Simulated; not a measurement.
# Hf2SnTe6: properties of a relaxed candidate

Aim: for this structure of Hf2SnTe6, see whether it has a gap, which orbitals make up the states near it and how charge is shared, tighten the relaxation and test it by its phonons.

Method: DFT PBE, scalar-relativistic, plane waves, PAW.

1 further run of the same task is left out (set aside as unsound or not needed). Runs told in other sessions of the task aren't counted.

## Step 1: Starting point

Symmetry: P-31m, No. 162, trigonal system. The conventional cell has a = 7.067 Å, b = 7.067 Å, c = 6.938 Å, α = 90.00°, β = 90.00°, γ = 120.00°. Hf (site symmetry 32) is surrounded by 6 Te at 2.90 Å. Around Sn (site symmetry -3m) lie 6 Te at 3.06 Å. Te (site symmetry m) is surrounded by 2 Hf at 2.90 Å and 1 Sn at 3.06 Å.

Structure file:

```xyz
9
Lattice="7.0673 0.0000 0.0000 -3.5337 6.1205 0.0000 0.0000 0.0000 6.9377" Properties=species:S:1:pos:R:3 pbc="T T T"
Hf    3.5337    2.0402    0.0000
Hf    0.0000    4.0803    0.0000
Sn    0.0000    0.0000    0.0000
Te    2.2878    3.9626    1.7730
Te    2.4917    0.0000    1.7730
Te   -1.2459    2.1579    1.7730
Te   -2.2878    3.9626    5.1647
Te    4.5756    0.0000    5.1647
Te    1.2459    2.1579    5.1647
```

It is the end of an earlier relaxation with the same method, from a generated guess; it is a trial structure. At a tolerance of 0.05 Å it has space group P-31m (No. 162); it has 33.34 Å³/atom, an uncorrected energy of -0.55 eV/atom over the elements.

## Step 2: Static run: bands, density of states and charges

Contents of input.yaml:

```yaml
crystal:
  lattice:
    - [7.0673309021, 2.89e-08, 0.0]
    - [-3.5336654761, 6.1204880837, 0.0]
    - [0.0, 0.0, 6.9377211]
  atoms:
    - { symbol: Hf, position: [0.6666666667, 0.3333333333, 0.0] }
    - { symbol: Hf, position: [0.3333333333, 0.6666666667, 0.0] }
    - { symbol: Sn, position: [0.0, 0.0, 0.0] }
    - { symbol: Te, position: [0.647434, 0.647434, 0.255566] }
    - { symbol: Te, position: [0.352566, 0.0, 0.255566] }
    - { symbol: Te, position: [0.0, 0.352566, 0.255566] }
    - { symbol: Te, position: [0.0, 0.647434, 0.744434] }
    - { symbol: Te, position: [0.647434, 0.0, 0.744434] }
    - { symbol: Te, position: [0.352566, 0.352566, 0.744434] }
basis:
  ecutwfc: 420
kpoints:
  mp_grid: { grid: [6, 6, 6] }
  band_path:
    path:
      - [[0.0, 0.0, 0.0], [0.5, 0.0, 0.0], [0.33333333, 0.33333333, 0.0], [0.0, 0.0, 0.0], [0.0, 0.0, 0.5], [0.5, 0.0, 0.5], [0.33333333, 0.33333333, 0.5], [0.0, 0.0, 0.5]]
      - [[0.5, 0.0, 0.5], [0.5, 0.0, 0.0]]
      - [[0.33333333, 0.33333333, 0.5], [0.33333333, 0.33333333, 0.0], [0.33333333, 0.33333333, -0.5]]
    npoints: 14
hamiltonian:
  xc: pbe
scf:
  occupations: { method: gaussian, width: 0.1 }
  n_extra_bands: 22
output:
  forces: true
  stress: true
  eigenvalues: true
  populations: true
  dos: { projected: true, de: 0.02, nscf_kmesh: { grid: [8, 8, 8] } }
  bader: true
  write_density: true
  write_potential: true
  elf: true
  volumetric_format: npy
```

On the command line:

```bash
$ dft run input.yaml --threads 4 --pin off --max-ram 8192MiB --backend cpu --events-out ev --progress --plain --runs-dir out
```

Standard output:

```text
Warning: RAYON_NUM_THREADS=4 ignored (pool sized by the plan → 4); use --threads N
scf.n_extra_bands = 22 over 81 filled bands (N_el = 162.0): the run solves 103 bands
Engine: dft, x86_64-unknown-linux-gnu
Pseudopotentials: kind: paw
Pseudopotential: Hf, paw, valence charge 26, recommended cutoff 420 eV (normal), Hf.paw
Pseudopotential: Sn, paw, valence charge 14, recommended cutoff 420 eV (normal), Sn.paw
Pseudopotential: Te, paw, valence charge 16, recommended cutoff 420 eV (normal), Te.paw
Functional definition: PBE
  parameter kappa = 0.804
  parameter beta = 0.06672455060314922
  exchange = pbe_x(kappa = kappa, mu = beta*pi^2/3)
  correlation = pbe_c(beta = beta)
Crystal: 9 atoms, lattice volume = 300.095 Å³
Basis set: ecut = 420 eV, 5897 PW (Γ), exchange–correlation on 96×96×96 points (8 copies of the dense FFT grid, shifted against one another)
Bands: 103, of which v1, the nominal top of the filled ones, is band 81 counted from 1 (80 counted from 0)
Symmetry: 12 space group operations
Space group: P-31m (ITA 162), of the structure as read, at distance tolerance 6.7e-5 Å
k-points: 34 of 216
Non-local potential: Hf, projectors of the file, l = 0: 3, l = 1: 2, l = 2: 2, l = 3: 3
Non-local potential: Sn, projectors of the file, l = 0: 2, l = 1: 2, l = 2: 2, l = 3: 2
Non-local potential: Te, projectors of the file, l = 0: 2, l = 1: 2, l = 2: 2, l = 3: 2
PAW form: soft (Blöchl's): semilocal exchange-correlation on the pseudo side does not see the compensation charge
PAW one-centre angular grid: Hf, 590 points (default); XC on 64 Gauss nodes
PAW one-centre angular grid: Sn, 590 points (default); XC on 64 Gauss nodes
PAW one-centre angular grid: Te, 590 points (default); XC on 64 Gauss nodes
Initial density: superposition of atomic densities (neutral atoms: chi_scale 0, normalization atom), corrected by the library's trained network
Initial wavefunctions: pseudopotential atomic-orbital guess
Functional: x = pbe(κ = 0.804, μ = 0.2195149727645171), c = pbe(β = 0.06672455060314922)
SCF iter   1: F=—  HF=-79351.626074 eV  |F-HF|=—  |Δ(HF+E_count)|=         —  Δρ=1.78e-3  dr2=1.02e-2  ethr=1.77e-3  ⟨swp⟩=6.0  Hψ=12888  notcnv=0  defer=131
preconditioner: auto → LDOS  [metal: Δε(μ)=0.007 eV  Ē_g=11.486 eV  σ=0.100 eV  W_gap=0.04  n_scr=70 (ndim 8)  ℏωp=18.7 eV  f_vac=0.076  D(μ)=4.74/eV (n_scr^D=20)  β→1.0]
SCF iter   2: F=—  HF=-79351.627678 eV  |F-HF|=—  |Δ(HF+E_count)|=   1.60e-3  Δρ=7.39e-4  dr2=3.83e-3  ethr=6.31e-6  ⟨swp⟩=2.3  Hψ=6777  notcnv=0  defer=194
SCF iter   3: F=—  HF=-79351.627229 eV  |F-HF|=—  |Δ(HF+E_count)|=   4.49e-4  Δρ=4.07e-4  dr2=1.08e-3  ethr=2.36e-6  ⟨swp⟩=2.0  Hψ=5711  notcnv=0  defer=194
SCF iter   4: F=—  HF=-79351.627019 eV  |F-HF|=—  |Δ(HF+E_count)|=   2.11e-4  Δρ=1.13e-4  dr2=6.36e-5  ethr=6.64e-7  ⟨swp⟩=2.1  Hψ=5182  notcnv=0  defer=194
SCF iter   5: F=—  HF=-79351.627190 eV  |F-HF|=—  |Δ(HF+E_count)|=   1.71e-4  Δρ=2.88e-5  dr2=7.22e-6  ethr=3.93e-8  ⟨swp⟩=2.1  Hψ=5493  notcnv=0  defer=194
SCF iter   6: F=—  HF=-79351.627188 eV  |F-HF|=—  |Δ(HF+E_count)|=   1.33e-6  Δρ=7.05e-6  dr2=2.37e-7  ethr=4.46e-9  ⟨swp⟩=2.0  Hψ=4320  notcnv=0  defer=194
SCF iter   7: F=-79351.627188 eV  HF=-79351.627188 eV  |F-HF|=2.91e-8  |Δ(HF+E_count)|=   4.44e-8  Δρ=2.40e-6  dr2=1.41e-8  ethr=6.17e-11  ⟨swp⟩=16.3  Hψ=27886  notcnv=0
SCF 1 converged in 7 iterations: F = -79351.627188 eV  dr2 = 1.41e-8
NSCF: frozen V_eff on 143 k-points
NSCF: frozen V_eff on 65 k-points
SCF converged after 7 iterations
Free energy (F): -79351.627188 eV
Harris-Foulkes:  -79351.627188 eV  (|F-HF|=2.91e-8)
Internal energy: -79351.603534 eV  (E = F + TS)
E sigma→0 (E₀):  -79351.615361 eV
Entropy (-TS):   -0.023654 eV (-2.628 meV/atom)
Fermi energy:    8.892923 eV
--- Per-component energies (eV) ---
  E_band       = -2117.977818
  E_kinetic    = 2106.544099
  E_local      = -25320.844238  (includes V_loc(G=0)·N_el)
  E_nonlocal   = -4381.857014
  E_hartree    = 13255.423468
  E_xc         = -1724.372743
  E_vxc        = -1247.842968  (∫ρ·V_xc dr)
  E_paw        = -45963.956889  (= ΣΔE_a)
  E_vpaw       = 215.160338  (= ΣTr[D̂ρ^β])
  E_aug_tail   = -0.001144  (compensation charges beyond the density's cutoff)
  E_ewald      = -17322.539073
  E_smearing   = -0.023654  (= −TS)
  E_closure    = -0.000000  (closes the sum)
  Σ components = -79351.627188   (vs F -79351.627188, Δ=0.00e0)
--- Forces (eV/Å), atoms counted from 1 ---
  atom   1  Hf     0.00000000    -0.00000000     0.00000000
  atom   2  Hf    -0.00000000     0.00000000    -0.00000000
  atom   3  Sn     0.00000000     0.00000000    -0.00000000
  atom   4  Te    -0.00053378    -0.00092453    -0.00030635
  atom   5  Te     0.00106755     0.00000000    -0.00030635
  atom   6  Te    -0.00053378     0.00092453    -0.00030635
  atom   7  Te     0.00053378    -0.00092453     0.00030635
  atom   8  Te    -0.00106755    -0.00000000     0.00030635
  atom   9  Te     0.00053378     0.00092453     0.00030635
  max |Σ_I F_I| component: 1.52e-18 eV/Å
--- Stress (GPa, compression-positive) ---
       -0.004091      -0.000000      -0.000000
       -0.000000      -0.004091      -0.000000
       -0.000000      -0.000000      -0.001362
  P = ⅓ Tr σ = -0.0032 GPa (-0.032 kbar)
--- Band table (eV; the first three rows and the last of 34) ---
  k-point 0: bands = ["-53.6399", "-53.6392", "-27.2065", "-27.2065", "-27.2056", "-27.2056", "-27.2054", "-27.2049", "-27.1887", "-27.1887", "-27.1886", "-27.1886", "-27.1885", "-27.1885", "-27.1698", "-27.1692", "-27.1692", "-27.1686", "-27.1686", "-27.1683", "-27.1377", "-27.1366", "-27.1366", "-27.1350", "-27.1350", "-27.1348", "-27.1197", "-27.1185", "-27.1185", "-27.1183", "-27.1169", "-27.1169", "-22.2902", "-22.2902", "-22.2646", "-22.2646", "-22.2318", "-22.2185", "-12.4135", "-12.4135", "-12.3879", "-12.3879", "-12.3700", "-3.6320", "-3.6268", "-3.6240", "-3.6180", "-3.6022", "-3.5993", "-3.5993", "-3.5993", "-3.5993", "-3.5976", "-3.5976", "-3.5939", "-3.5939", "-3.5907", "-2.8076", "-1.4650", "-1.2237", "-1.2237", "-1.1380", "-1.1380", "2.1370", "4.7268", "4.8075", "5.3913", "5.3913", "6.2366", "6.2366", "6.4883", "6.7819", "6.8148", "6.8148", "6.8456", "6.8456", "7.9927", "7.9927", "8.6520", "9.1447", "9.3328", "9.3328", "10.6444", "10.7457", "10.8169", "10.8169", "11.2602", "11.2602", "12.2827", "12.2827", "12.3384", "13.0474", "13.0590", "13.0590", "13.2848", "13.7639", "13.7639", "15.5472", "15.7234", "15.7234", "15.7973", "16.5134", "16.5134"]
  k-point 1: bands = ["-53.6399", "-53.6392", "-27.2065", "-27.2065", "-27.2057", "-27.2057", "-27.2056", "-27.2046", "-27.1887", "-27.1887", "-27.1886", "-27.1885", "-27.1885", "-27.1884", "-27.1698", "-27.1694", "-27.1694", "-27.1684", "-27.1684", "-27.1684", "-27.1381", "-27.1367", "-27.1367", "-27.1349", "-27.1349", "-27.1344", "-27.1197", "-27.1185", "-27.1185", "-27.1184", "-27.1169", "-27.1169", "-22.2902", "-22.2902", "-22.2646", "-22.2646", "-22.2318", "-22.2185", "-12.4135", "-12.4135", "-12.3879", "-12.3879", "-12.3700", "-3.6321", "-3.6268", "-3.6240", "-3.6180", "-3.6023", "-3.5993", "-3.5993", "-3.5993", "-3.5993", "-3.5976", "-3.5976", "-3.5939", "-3.5939", "-3.5907", "-2.7635", "-1.5519", "-1.2423", "-1.2423", "-1.1166", "-1.1166", "2.1932", "4.7811", "4.9712", "5.3041", "5.3041", "6.0867", "6.0867", "6.3760", "6.6542", "6.9088", "6.9088", "7.0336", "7.0336", "8.1065", "8.1065", "8.5676", "8.8136", "9.2912", "9.2912", "10.6809", "10.7747", "10.7747", "11.0574", "11.2396", "11.2396", "12.2110", "12.2110", "12.3452", "13.1776", "13.1776", "13.3188", "13.6438", "13.6810", "13.6810", "15.3919", "15.4621", "15.4621", "15.8784", "16.2644", "16.2644"]
  k-point 2: bands = ["-53.6399", "-53.6392", "-27.2064", "-27.2064", "-27.2059", "-27.2057", "-27.2057", "-27.2043", "-27.1888", "-27.1888", "-27.1887", "-27.1885", "-27.1885", "-27.1883", "-27.1697", "-27.1697", "-27.1696", "-27.1685", "-27.1682", "-27.1682", "-27.1386", "-27.1368", "-27.1368", "-27.1348", "-27.1348", "-27.1339", "-27.1195", "-27.1185", "-27.1185", "-27.1185", "-27.1168", "-27.1168", "-22.2902", "-22.2902", "-22.2646", "-22.2646", "-22.2318", "-22.2185", "-12.4135", "-12.4135", "-12.3879", "-12.3879", "-12.3700", "-3.6322", "-3.6268", "-3.6240", "-3.6180", "-3.6027", "-3.5994", "-3.5994", "-3.5993", "-3.5993", "-3.5975", "-3.5975", "-3.5939", "-3.5939", "-3.5907", "-2.6554", "-1.7406", "-1.2672", "-1.2672", "-1.0860", "-1.0860", "2.2991", "4.9103", "5.1541", "5.1541", "5.4201", "5.9091", "5.9091", "6.1725", "6.3898", "7.0970", "7.0970", "7.2283", "7.2283", "7.6548", "8.4171", "8.4171", "9.0145", "9.2080", "9.2080", "10.7014", "10.7014", "10.7396", "11.1272", "11.1272", "11.5215", "12.0097", "12.0097", "12.3155", "13.4278", "13.4278", "13.7397", "13.7397", "14.0745", "14.3912", "14.8131", "14.8131", "15.0674", "15.9192", "15.9192", "16.1732"]
  k-point 33: bands = ["-53.6395", "-53.6395", "-27.2073", "-27.2056", "-27.2056", "-27.2056", "-27.2053", "-27.2053", "-27.1889", "-27.1889", "-27.1887", "-27.1887", "-27.1883", "-27.1879", "-27.1700", "-27.1693", "-27.1693", "-27.1684", "-27.1684", "-27.1684", "-27.1376", "-27.1369", "-27.1369", "-27.1352", "-27.1352", "-27.1337", "-27.1190", "-27.1190", "-27.1185", "-27.1175", "-27.1175", "-27.1171", "-22.2937", "-22.2775", "-22.2775", "-22.2611", "-22.2251", "-22.2251", "-12.4135", "-12.4135", "-12.3879", "-12.3879", "-12.3700", "-3.6293", "-3.6293", "-3.6209", "-3.6209", "-3.6053", "-3.6015", "-3.6015", "-3.5983", "-3.5971", "-3.5969", "-3.5969", "-3.5936", "-3.5936", "-3.5905", "-1.8964", "-1.8964", "-1.8873", "-1.2749", "-1.2248", "-1.2248", "2.3887", "5.1290", "5.1290", "5.6986", "5.7651", "5.7651", "5.9719", "5.9719", "6.5822", "7.0412", "7.5526", "7.5526", "7.6729", "8.1373", "8.1373", "8.2174", "8.2941", "8.5252", "8.5252", "10.0978", "10.0978", "10.9555", "11.2087", "11.4636", "11.4636", "11.9705", "12.5520", "12.5520", "13.0753", "13.0753", "13.3341", "13.6778", "13.6937", "13.6937", "15.0914", "15.0914", "15.3868", "15.7105", "15.7105", "16.5453"]
--- Löwdin populations: 9 sites ---
  site symbol       q [e]
     0     Hf     25.5376
     1     Hf     25.5376
     2     Sn     13.7725
     3     Te     16.1190
     4     Te     16.1190
     5     Te     16.1190
     6     Te     16.1190
     7     Te     16.1190
     8     Te     16.1190
  spilling = 0.002705 (of n_electrons = 162.000000)
--- Bader charges: 9 sites ---
  site symbol  charge [e]  shift [e]
     0     Hf      1.6801     0.0003
     1     Hf      1.6802     0.0003
     2     Sn      0.7290     0.0000
     3     Te     -0.6815     0.0001
     4     Te     -0.6815     0.0001
     5     Te     -0.6816     0.0001
     6     Te     -0.6815     0.0001
     7     Te     -0.6815     0.0001
     8     Te     -0.6815     0.0001
  estimated error of the sums over rays = 6.6e-4 e
```

It took 46 s on 4 threads of Intel Xeon 6975P-C (Granite Rapids), shared host; peak memory 2.7 GiB.

Per atom:

| atom | Löwdin electrons | Bader charge (e) | Bader volume (Å³) |
| --- | --- | --- | --- |
| Hf1 | 25.54 | +1.68 | 15.9 |
| Hf2 | 25.54 | +1.68 | 15.9 |
| Sn3 | 13.77 | +0.73 | 23.1 |
| Te4 | 16.12 | -0.68 | 40.8 |
| Te5 | 16.12 | -0.68 | 40.8 |
| Te6 | 16.12 | -0.68 | 40.8 |
| Te7 | 16.12 | -0.68 | 40.8 |
| Te8 | 16.12 | -0.68 | 40.8 |
| Te9 | 16.12 | -0.68 | 40.8 |

The Löwdin counts miss 0.44 of the 162 electrons, which the atomic orbitals do not span, so they are no charges.

From bands.tsv, the levels nearest the Fermi level at the path's corners, in eV from the Fermi level:

| point | band 78 | band 79 | band 80 | band 81 | band 82 | band 83 | band 84 | band 85 |
| --- | --- | --- | --- | --- | --- | --- | --- | --- |
| Γ | -0.90 | -0.24 | 0.25 | 0.44 | 0.44 | 1.75 | 1.85 | 1.92 |
| M | -0.94 | -0.88 | -0.34 | -0.21 | 0.01 | 1.31 | 1.54 | 2.15 |
| K | -0.86 | -0.80 | -0.39 | -0.34 | -0.34 | 1.28 | 1.28 | 2.22 |
| Γ | -0.90 | -0.24 | 0.25 | 0.44 | 0.44 | 1.75 | 1.85 | 1.92 |
| A | -0.27 | -0.27 | 0.22 | 0.27 | 0.27 | 1.78 | 1.78 | 1.87 |
| L | -1.03 | -1.02 | -0.99 | -0.27 | 0.06 | 1.44 | 1.53 | 1.91 |
| H | -0.94 | -0.80 | -0.80 | -0.60 | -0.28 | 1.40 | 1.40 | 1.84 |
| A | -0.27 | -0.27 | 0.22 | 0.27 | 0.27 | 1.78 | 1.78 | 1.87 |
| L | -1.03 | -1.02 | -0.99 | -0.27 | 0.06 | 1.44 | 1.53 | 1.91 |
| M | -0.94 | -0.88 | -0.34 | -0.21 | 0.01 | 1.31 | 1.54 | 2.15 |
| H | -0.94 | -0.80 | -0.80 | -0.60 | -0.28 | 1.40 | 1.40 | 1.84 |
| K | -0.86 | -0.80 | -0.39 | -0.34 | -0.34 | 1.28 | 1.28 | 2.22 |
| H2 | -0.94 | -0.80 | -0.80 | -0.60 | -0.28 | 1.40 | 1.40 | 1.84 |

Counts of states by energy window (eV from the Fermi level), total and by projection:

```csv
from,to,total,Hf 5d,Sn 5p,Te 5p
-8,-7,0.00,0.00,0.00,0.00
-7,-6,2.00,0.09,0.00,0.50
-6,-5,0.00,0.00,0.00,0.00
-5,-4,1.08,0.09,0.02,0.72
-4,-3,7.34,0.72,0.78,4.97
-3,-2,8.46,1.55,0.46,6.05
-2,-1,10.14,1.85,0.35,7.43
-1,0,7.01,0.78,0.08,5.73
0,1,1.96,0.32,0.02,1.34
1,2,5.22,3.68,0.07,1.10
2,3,6.81,4.88,0.29,1.14
3,4,6.57,1.30,2.22,1.90
4,5,8.13,2.67,0.79,2.59
5,6,4.43,0.45,0.11,0.86
```

A further 126 or so states lie below the table's range.

Density in a lattice plane of the grid's cell (edges 7.07 and 6.94 Å, at 0.000 of the third edge), which holds Sn and Te.

Values in e/Å³, 12 rows by 12 columns:
```
 3.77  1.10  0.17  0.05  0.04  0.08  0.18  0.33  0.36  0.25  0.26  1.11
 0.29  0.19  0.09  0.04  0.04  0.09  0.35  1.54  3.47  0.67  0.27  0.22
 0.06  0.06  0.05  0.03  0.03  0.09  0.49  7.50 15.86  1.79  0.26  0.08
 0.02  0.03  0.03  0.02  0.02  0.07  0.34  2.28  5.16  0.80  0.17  0.04
 0.01  0.01  0.02  0.02  0.02  0.04  0.13  0.34  0.44  0.24  0.07  0.02
 0.01  0.01  0.02  0.05  0.08  0.07  0.06  0.07  0.08  0.05  0.02  0.01
 0.01  0.02  0.07  0.24  0.44  0.34  0.13  0.04  0.02  0.02  0.02  0.01
 0.02  0.04  0.17  0.80  5.16  2.28  0.34  0.07  0.02  0.02  0.03  0.03
 0.06  0.08  0.26  1.79 15.86  7.50  0.49  0.09  0.03  0.03  0.05  0.06
 0.29  0.22  0.27  0.67  3.47  1.54  0.35  0.09  0.04  0.04  0.09  0.19
 3.77  1.11  0.26  0.25  0.36  0.33  0.18  0.08  0.04  0.05  0.17  1.10
16.61  3.50  0.26  0.10  0.10  0.12  0.12  0.12  0.10  0.10  0.26  3.50
```
Columns run along the first of these edges and rows up along the second, over one cell in 12 and 12 even steps from the bottom left corner. Atoms in the plane (fractional): Sn at (0.00, 0.00), Te at (0.35, 0.26), Te at (0.65, 0.74).

ELF in the same plane.

Ten even steps from ' ' (0.00) to '@' (0.77):
```
    ::==--::........::--++**######**++==----::  
::--==----..      ..::++##%%##******####++====--
======--::..      ..==##%%**++====++**####++====
====--::..        ..==##**++::    ::++##%%**====
::......          ..==##**==..    ..==##%%**--::
                  ..==####++::    ::**##%%**::  
                    --**%%##**====**##%%@@++..  
                    ..==%%%%%%%%%%%%@@@@%%==    
                ..    ..--**@@@@@@@@@@##==..    
          ::==++**++--::..::--++**++==::        
      ..==##@@@@@@@@@@**--..    ..              
      ==%%@@@@%%%%%%%%%%%%==..                  
    ..++@@%%##**====**##%%**--                  
    ::**%%##**::    ::++####==..                
::::--**%%##==..    ..==**##==..          ......
======**%%##++::    ::++**##==..        ..::--==
======++####**++====++**%%##==..      ..::--====
::--====++####******##%%##++::..      ..----==--
    ::----==++**######**++--::........::--==::  
    ..------::--======------======--::------..  
```
Columns run along the first of these edges and rows up along the second, over one cell in 24 and 20 even steps from the bottom left corner. Atoms in the plane (fractional): Sn at (0.00, 0.00), Te at (0.35, 0.26), Te at (0.65, 0.74).

Both are smooth fields of the valence electrons: close to the nuclei they are not physical.

The highest ELF values outside the cores: 0.79 beside Te, off the lines to its neighbours, 1.4 Å from Te; 0.72 on the Te–Hf line, 1.3 Å from Te.

[end of part 1 of 4]
